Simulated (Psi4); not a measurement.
# Si2NH6Cl (SMILES N[SiH]([SiH3])Cl): MP3/6-31G(d) (spherical functions)

What is the energy change on altering one bond length of Si2NH6Cl at MP3/6-31G* (spherical functions)? Input form: a Python script.

The calculation is run with Psi4 1.11.

3 further runs of the same task are left out: 1 that didn't finish, 2 set aside as unsound or not needed. Runs told in other sessions of the task aren't counted.

**1. The system as given**

Si2NH6Cl has 10 atoms, charge 0, and is taken as a singlet. SMILES: `N[SiH]([SiH3])Cl`. The coordinates come from a PBE0-D4/def2-TZVP relaxation. This is one conformer, not always the lowest.

Bond lengths: N1–Si2 1.706 Å, Si2–Si3 2.336 Å, Si2–Cl4 2.083 Å, N1–H5 1.008 Å, N1–H6 1.008 Å, Si2–H7 1.482 Å, Si3–H8 1.486 Å, Si3–H9 1.489 Å, Si3–H10 1.488 Å. Some angles: N1–Si2–Si3 109.4°, N1–Si2–Cl4 114.5°, Si3–Si2–Cl4 106.1°, N1–Si2–H7 107.1°, Si3–Si2–H7 114.7°, Cl4–Si2–H7 105.1°, Si2–N1–H5 120.5°, Si2–N1–H6 120.3°, Si2–Si3–H8 110.2°, Si2–Si3–H9 108.8°.

**2. A single-point energy at MP3/6-31G(d) (spherical functions)**

Contents of clh6nsi2.xyz:

```xyz
10
ClH6NSi2
N     -0.500400     1.640400    -0.476600
Si    -0.088700     0.024400    -0.834700
Si     0.678000    -1.030800     1.103600
Cl    -1.669600    -1.135800    -1.538400
H     -1.066800     1.857300     0.327900
H     -0.657600     2.302300    -1.220500
H      0.889100     0.060000    -1.948200
H      0.872200    -2.482600     0.855100
H     -0.336100    -0.853800     2.179500
H      1.962900    -0.432600     1.555400
```

Contents of calc.py:

```python
import psi4

psi4.set_memory(2200000000)
psi4.set_num_threads(1)
psi4.core.set_output_file('run.log', False)

with open('clh6nsi2.xyz') as f:
    atoms = ''.join(f.readlines()[2:])
mol = psi4.geometry('0 1\n' + atoms + 'symmetry c1\nno_reorient\nno_com')

options = {'basis': '6-31G*', 'puream': True, 'e_convergence': 1e-09, 'd_convergence': 1e-08, 'scf_type': 'pk', 'num_frozen_docc': 16, 'mp_type': 'conv'}
psi4.set_options(options)

energy_value = psi4.energy('mp3', molecule=mol)
print('E =', round(energy_value, 9))
for k, v in sorted(psi4.core.scalar_variables().items()):
    print(f'{k:45s} {v:18.10f}')
```

On the command line:

```console
$ python calc.py
```

run.log:

```text
=> Loading Basis Set <=

    Name: 6-31G*
    Role: ORBITAL
    Keyword: BASIS

         ---------------------------------------------------------
                                   SCF
                              RHF Reference
                        1 Threads,   2098 MiB Core
         ---------------------------------------------------------

  ==> Geometry <==

    Molecular point group: c1
    Full point group: C1

    Geometry (in Angstrom), charge = 0, multiplicity = 1:

       Center              X                  Y                   Z               Mass
    ------------   -----------------  -----------------  -----------------  -----------------
         N           -0.500400000000     1.640400000000    -0.476600000000    14.003074004430
         SI          -0.088700000000     0.024400000000    -0.834700000000    27.976926534650
         SI           0.678000000000    -1.030800000000     1.103600000000    27.976926534650
         CL          -1.669600000000    -1.135800000000    -1.538400000000    34.968852682000
         H           -1.066800000000     1.857300000000     0.327900000000     1.007825032230
         H           -0.657600000000     2.302300000000    -1.220500000000     1.007825032230
         H            0.889100000000     0.060000000000    -1.948200000000     1.007825032230
         H            0.872200000000    -2.482600000000     0.855100000000     1.007825032230
         H           -0.336100000000    -0.853800000000     2.179500000000     1.007825032230
         H            1.962900000000    -0.432600000000     1.555400000000     1.007825032230

  Running in c1 symmetry.

  Rotational constants: A =      0.11960  B =      0.06070  C =      0.04361 [cm^-1]
  Rotational constants: A =   3585.54168  B =   1819.88487  C =   1307.36563 [MHz]
  Nuclear repulsion =  274.285791659090762

  Charge       = 0
  Multiplicity = 1
  Electrons    = 58
  Nalpha       = 29
  Nbeta        = 29

  ==> Algorithm <==

  SCF Algorithm Type is PK.
  DIIS enabled.
  MOM disabled.
  Fractional occupation disabled.
  Guess Type is SAD.
  Energy threshold   = 1.00e-09
  Density threshold  = 1.00e-08
  Integral threshold = 1.00e-12

  ==> Primary Basis <==

  Basis Set: 6-31G*
    Blend: 6-31G*
    Number of shells: 42
    Number of basis functions: 80
    Number of Cartesian functions: 84
    Spherical Harmonics?: true
    Max angular momentum: 2

  ==> Integral Setup <==

  Using in-core PK algorithm.
   Calculation information:
      Number of atoms:                  10
      Number of AO shells:              42
      Number of primitives:            120
      Number of atomic orbitals:        84
      Number of basis functions:        80

      Integral cutoff                 1.00e-12
      Number of threads:                 1

  Performing in-core PK
  Using 10500840 doubles for integral storage.
  We computed 348351 shell quartets total.
  Whereas there are 408156 unique shell quartets.

  ==> DiskJK: Disk-Based J/K Matrices <==

    J tasked:                  Yes
    K tasked:                  Yes
    wK tasked:                  No
    Memory [MiB]:             1573
    Schwarz Cutoff:          1E-12

  Minimum eigenvalue in the overlap matrix is 5.7358493040E-03.
  Reciprocal condition number of the overlap matrix is 1.2725984772E-03.
    Using symmetric orthogonalization.

  ==> Pre-Iterations <==

  SCF Guess: Superposition of Atomic Densities via on-the-fly atomic UHF (no occupation information).

   -------------------------
    Irrep   Nso     Nmo
   -------------------------
     A         80      80
   -------------------------
    Total      80      80
   -------------------------

  ==> Iterations <==

                        Total Energy        Delta E     RMS |[F,P]|

   @RHF iter SAD: -1094.60949314415961   -1.09461e+03   0.00000e+00
   @RHF iter   1: -1095.22433930069292   -6.14846e-01   5.00745e-03 ADIIS/DIIS
   @RHF iter   2: -1095.30228338357028   -7.79441e-02   2.57835e-03 ADIIS/DIIS
   @RHF iter   3: -1095.32201341471796   -1.97300e-02   4.66372e-04 ADIIS/DIIS
   @RHF iter   4: -1095.32353184791828   -1.51843e-03   9.71669e-05 DIIS
   @RHF iter   5: -1095.32359962375017   -6.77758e-05   2.09718e-05 DIIS
   @RHF iter   6: -1095.32360377312170   -4.14937e-06   4.97129e-06 DIIS
   @RHF iter   7: -1095.32360401126721   -2.38146e-07   1.35956e-06 DIIS
   @RHF iter   8: -1095.32360402967129   -1.84041e-08   2.98711e-07 DIIS
   @RHF iter   9: -1095.32360403046346   -7.92170e-10   8.83410e-08 DIIS
   @RHF iter  10: -1095.32360403054736   -8.39009e-11   2.13072e-08 DIIS
   @RHF iter  11: -1095.32360403055304   -5.68434e-12   5.31811e-09 DIIS
  Energy and wave function converged.

  ==> Post-Iterations <==

    Orbital Energies [Eh]
    ---------------------

    Doubly Occupied:

       1A   -104.793218     2A    -68.807888     3A    -68.755730
       4A    -15.557971     5A    -10.535090     6A     -8.003107
       7A     -8.000767     8A     -8.000720     9A     -6.165344
      10A     -6.122917    11A     -4.271678    12A     -4.270711
      13A     -4.270265    14A     -4.228021    15A     -4.227949
      16A     -4.227696    17A     -1.158797    18A     -1.081252
      19A     -0.755556    20A     -0.693727    21A     -0.674505
      22A     -0.572697    23A     -0.527866    24A     -0.492536
      25A     -0.488082    26A     -0.479594    27A     -0.451883
      28A     -0.422523    29A     -0.396425

    Virtual:

      30A      0.121629    31A      0.139467    32A      0.153530
      33A      0.205828    34A      0.211435    35A      0.239146
      36A      0.260291    37A      0.270337    38A      0.291530
      39A      0.321423    40A      0.376640    41A      0.393047
      42A      0.401073    43A      0.425027    44A      0.428920
      45A      0.529556    46A      0.546049    47A      0.600030
      48A      0.673356    49A      0.685075    50A      0.729494
      51A      0.755718    52A      0.804762    53A      0.824779
      54A      0.864496    55A      0.881431    56A      0.894119
      57A      0.896171    58A      0.912451    59A      0.958490
      60A      1.070317    61A      1.080680    62A      1.156706
      63A      1.160071    64A      1.184237    65A      1.197892
      66A      1.219565    67A      1.251990    68A      1.260791
      69A      1.289752    70A      1.390493    71A      1.426440
      72A      1.442554    73A      1.465754    74A      1.523042
      75A      1.609498    76A      2.003073    77A      2.121445
      78A      2.464637    79A      2.685462    80A      2.756165

    Final Occupation by Irrep:
              A
    DOCC [    29 ]
    NA   [    29 ]
    NB   [    29 ]

  @RHF Final Energy: -1095.32360403055304

   => Energetics <=

    Nuclear Repulsion Energy =            274.2857916590907621
    One-Electron Energy =               -2062.3497592965163676
    Two-Electron Energy =                 692.7403636068723927
    Total Energy =                      -1095.3236040305532697

Computation Completed

Properties will be evaluated at   0.000000,   0.000000,   0.000000 [a0]

Properties computed using the SCF density matrix

 Multipole Moments:

 ------------------------------------------------------------------------------------
     Multipole            Electronic (a.u.)      Nuclear  (a.u.)        Total (a.u.)
 ------------------------------------------------------------------------------------

 L = 1.  Multiply by 2.5417464519 to convert [e a0] to [Debye]
 Dipole X            :         41.7525444          -41.5212514            0.2312930
 Dipole Y            :         41.4138659          -40.5625933            0.8512726
 Dipole Z            :         45.6075053          -45.3065618            0.3009435
 Magnitude           :                                                    0.9320561

 ------------------------------------------------------------------------------------

	total time  =          1 seconds =       0.02 minutes
 MINTS: Wrapper to libmints.

   Calculation information:
      Number of threads:                 1
      Number of atoms:                  10
      Number of AO shells:              42
      Number of SO shells:              42
      Number of primitives:            120
      Number of atomic orbitals:        84
      Number of basis functions:        80

      Number of irreps:                  1
      Integral cutoff                 1.00e-12
      Number of functions per irrep: [  80 ]

 OEINTS: Overlap, kinetic, potential, dipole, and quadrupole integrals
         stored in file 35.

      Computing two-electron integrals...done
      Computed 4665980 non-zero two-electron integrals.
        Stored in file 33.

  Module OCC Options:
  ----------------------------------------------------------------------------
  ACTIVE                        => (empty)
  BASIS_RELATIVISTIC            => (empty)
  BENCH                         => (empty)
  CACHELEVEL                    => (empty)
  CCL_ENERGY                    => (empty)
  CC_MAXITER                    => (empty)
  CC_TYPE                       => (empty)
  CEPA_OS_SCALE                 => (empty)
  CEPA_SOS_SCALE                => (empty)
  CEPA_SS_SCALE                 => (empty)
  CEPA_TYPE                     => (empty)
  CI_TYPE                       => (empty)
  CUBEPROP_BASIS_FUNCTIONS      => (empty)
  CUBEPROP_FILEPATH             => (empty)
  CUBEPROP_ISOCONTOUR_THRESHOLD => (empty)
  CUBEPROP_ORBITALS             => (empty)
  CUBEPROP_TASKS                => (empty)
  CUBIC_BASIS_TOLERANCE         => (empty)
  CUBIC_BLOCK_MAX_POINTS        => (empty)
  CUBIC_GRID_OVERAGE            => (empty)
  CUBIC_GRID_SPACING            => (empty)
  CUTOFF                        => (empty)
  DDX                           => (empty)
  DEBUG                         => (empty)
  DERTYPE                       => (empty)
  DF_BASIS_CC                   => (empty)
  DIE_IF_NOT_CONVERGED          => (empty)
  DIIS_MAX_VECS                 => (empty)
  DIIS_MIN_VECS                 => (empty)
  DKH_ORDER                     => (empty)
  DOCC                          => (empty)
  DO_DIIS                       => (empty)
  DO_LEVEL_SHIFT                => (empty)
  DO_SCS                        => (empty)
  DO_SOS                        => (empty)
  E3_SCALE                      => (empty)
  EA_POLES                      => (empty)
  EKT_EA                        => (empty)
  EKT_IP                        => (empty)
  EP_EA_POLES                   => (empty)
  EP_IP_POLES                   => (empty)
  EP_MAXITER                    => (empty)
  EXTERNAL_POTENTIAL_SYMMETRY   => (empty)
  E_CONVERGENCE                 => 1e-09           !
  FREEZE_CORE                   => (empty)
  FREEZE_CORE_POLICY            => (empty)
  FROZEN_DOCC                   => (empty)
  FROZEN_UOCC                   => (empty)
  INTEGRAL_PACKAGE              => (empty)
  IP_POLES                      => (empty)
  LEVEL_SHIFT                   => (empty)
  LITERAL_CFOUR                 => (empty)
  LS_THC_BASIS_TOLERANCE        => (empty)
  LS_THC_DF                     => (empty)
  LS_THC_PRUNING_SCHEME         => (empty)
  LS_THC_RADIAL_POINTS          => (empty)
  LS_THC_SPHERICAL_POINTS       => (empty)
  LS_THC_S_EPSILON              => (empty)
  LS_THC_WEIGHTS_TOLERANCE      => (empty)
  MAT_NUM_COLUMN_PRINT          => (empty)
  MAX_MOGRAD_CONVERGENCE        => (empty)
  MAX_RADIAL_MOMENT             => (empty)
  MBIS_D_CONVERGENCE            => (empty)
  MBIS_MAXITER                  => (empty)
  MBIS_PRUNING_SCHEME           => (empty)
  MBIS_RADIAL_POINTS            => (empty)
  MBIS_SPHERICAL_POINTS         => (empty)
  MOGRAD_DAMPING                => (empty)
  MOLDEN_WITH_VIRTUAL           => (empty)
  MO_MAXITER                    => (empty)
  MO_READ                       => (empty)
  MO_STEP_MAX                   => (empty)
  MO_WRITE                      => (empty)
  MP2_OS_SCALE                  => (empty)
  MP2_SOS_SCALE                 => (empty)
  MP2_SOS_SCALE2                => (empty)
  MP2_SS_SCALE                  => (empty)
  MP2_TYPE                      => (empty)
  MP_TYPE                       => CONV            !
  NAT_ORBS                      => (empty)
  NUM_FROZEN_DOCC               => 16              !
  NUM_FROZEN_UOCC               => (empty)
  NUM_GPUS                      => (empty)
  OCC_ORBS_PRINT                => (empty)
  OEPROP                        => (empty)
  OPT_METHOD                    => (empty)
  ORBITAL_OPTIMIZER_PACKAGE     => (empty)
  ORB_OPT                       => FALSE           !
  ORB_RESP_SOLVER               => (empty)
  ORTH_TYPE                     => (empty)
  OS_SCALE                      => (empty)
  PARENT_SYMMETRY               => (empty)
  PCG_BETA_TYPE                 => (empty)
  PCG_CONVERGENCE               => (empty)
  PCG_MAXITER                   => (empty)
  PCM                           => (empty)
  PE                            => (empty)
  PRINT                         => (empty)
  PRINT_NOONS                   => (empty)
  PROPERTIES                    => (empty)
  PROPERTIES_ORIGIN             => (empty)
  PUREAM                        => TRUE            !
  QC_MODULE                     => (empty)
  RAS1                          => (empty)
  RAS2                          => (empty)
  RAS3                          => (empty)
  RAS4                          => (empty)
  RELATIVISTIC                  => (empty)
  RELAXED                       => (empty)
  REMP_A                        => (empty)
  RESTRICTED_DOCC               => (empty)
  RESTRICTED_UOCC               => (empty)
  RMS_MOGRAD_CONVERGENCE        => (empty)
  R_CONVERGENCE                 => (empty)
  SCF_TYPE                      => PK              !
  SCREENING                     => (empty)
  SCS_TYPE                      => (empty)
  SOCC                          => (empty)
  SOS_TYPE                      => (empty)
  SPIN_SCALE_TYPE               => NONE            !
  SS_SCALE                      => (empty)
  SYMMETRIZE                    => (empty)
  TPDM_ABCD_TYPE                => (empty)
  WFN                           => (empty)
  WFN_TYPE                      => OMP3            !
  WRITER_FILE_LABEL             => (empty)
  ZORA_BASIS_TOLERANCE          => (empty)
  ZORA_NR_DEBUG                 => (empty)
  ZORA_PRUNING_SCHEME           => (empty)
  ZORA_RADIAL_POINTS            => (empty)
  ZORA_SPHERICAL_POINTS         => (empty)

 ==============================================================================
 ==============================================================================
 ==============================================================================

                             MP3

 ==============================================================================
 ==============================================================================
 ==============================================================================

	MO spaces per irreps...

	IRREP   FC    OCC   VIR  FV
	==============================
	   A    16    13    51    0
	==============================

	Computing MP2 energy using SCF MOs (Canonical MP2)...
	==============================================================================
	Nuclear Repulsion Energy (a.u.)    :   274.28579165909076
	SCF Energy (a.u.)                  : -1095.32360403055304
	REF Energy (a.u.)                  : -1095.32360403055304
	Alpha-Alpha Contribution (a.u.)    :    -0.05198681095810
	Alpha-Beta Contribution (a.u.)     :    -0.34215917032615
	Beta-Beta Contribution (a.u.)      :    -0.05198681095810
	Scaled_SS Correlation Energy (a.u.):    -0.03465787397206
	Scaled_OS Correlation Energy (a.u.):    -0.41059100439138
	SCS-MP2 Total Energy (a.u.)        : -1095.76885290891664
	SOS-MP2 Total Energy (a.u.)        : -1095.76841095197710
	SCSN-MP2 Total Energy (a.u.)       : -1095.50659760512576
	SCS-MP2-VDW Total Energy (a.u.)    : -1095.81355457952873
	SOS-PI-MP2 Total Energy (a.u.)     : -1095.80262686900960
	MP2 Correlation Energy (a.u.)      :    -0.44613279224234
	MP2 Total Energy (a.u.)            : -1095.76973682279549
	==============================================================================

	Computing MP3 energy using SCF MOs (Canonical MP3)...
	==============================================================================
	Nuclear Repulsion Energy (a.u.)    :   274.28579165909076
	SCF Energy (a.u.)                  : -1095.32360403055304
	REF Energy (a.u.)                  : -1095.32360403055304
	Alpha-Alpha Contribution (a.u.)    :    -0.05133626925675
	Alpha-Beta Contribution (a.u.)     :    -0.38728545338867
	Beta-Beta Contribution (a.u.)      :    -0.05133626925675
	MP2.5 Correlation Energy (a.u.)    :    -0.46804539207233
	MP2.5 Total Energy (a.u.)          : -1095.79164942262537
	SCS-MP3 Total Energy (a.u.)        : -1095.77980920883147
	3rd Order Energy (a.u.)            :    -0.04382519965975
	MP3 Correlation Energy (a.u.)      :    -0.48995799190216
	MP3 Total Energy (a.u.)            : -1095.81356202245524
	==============================================================================

	total time  =          2 seconds =       0.03 minutes
```

Run time: 4.5 s. Hardware: 1 thread of AMD EPYC 9R45 (Zen 5), shared host; peak memory 0.41 GiB.

(Continued in part 2 of 2.)
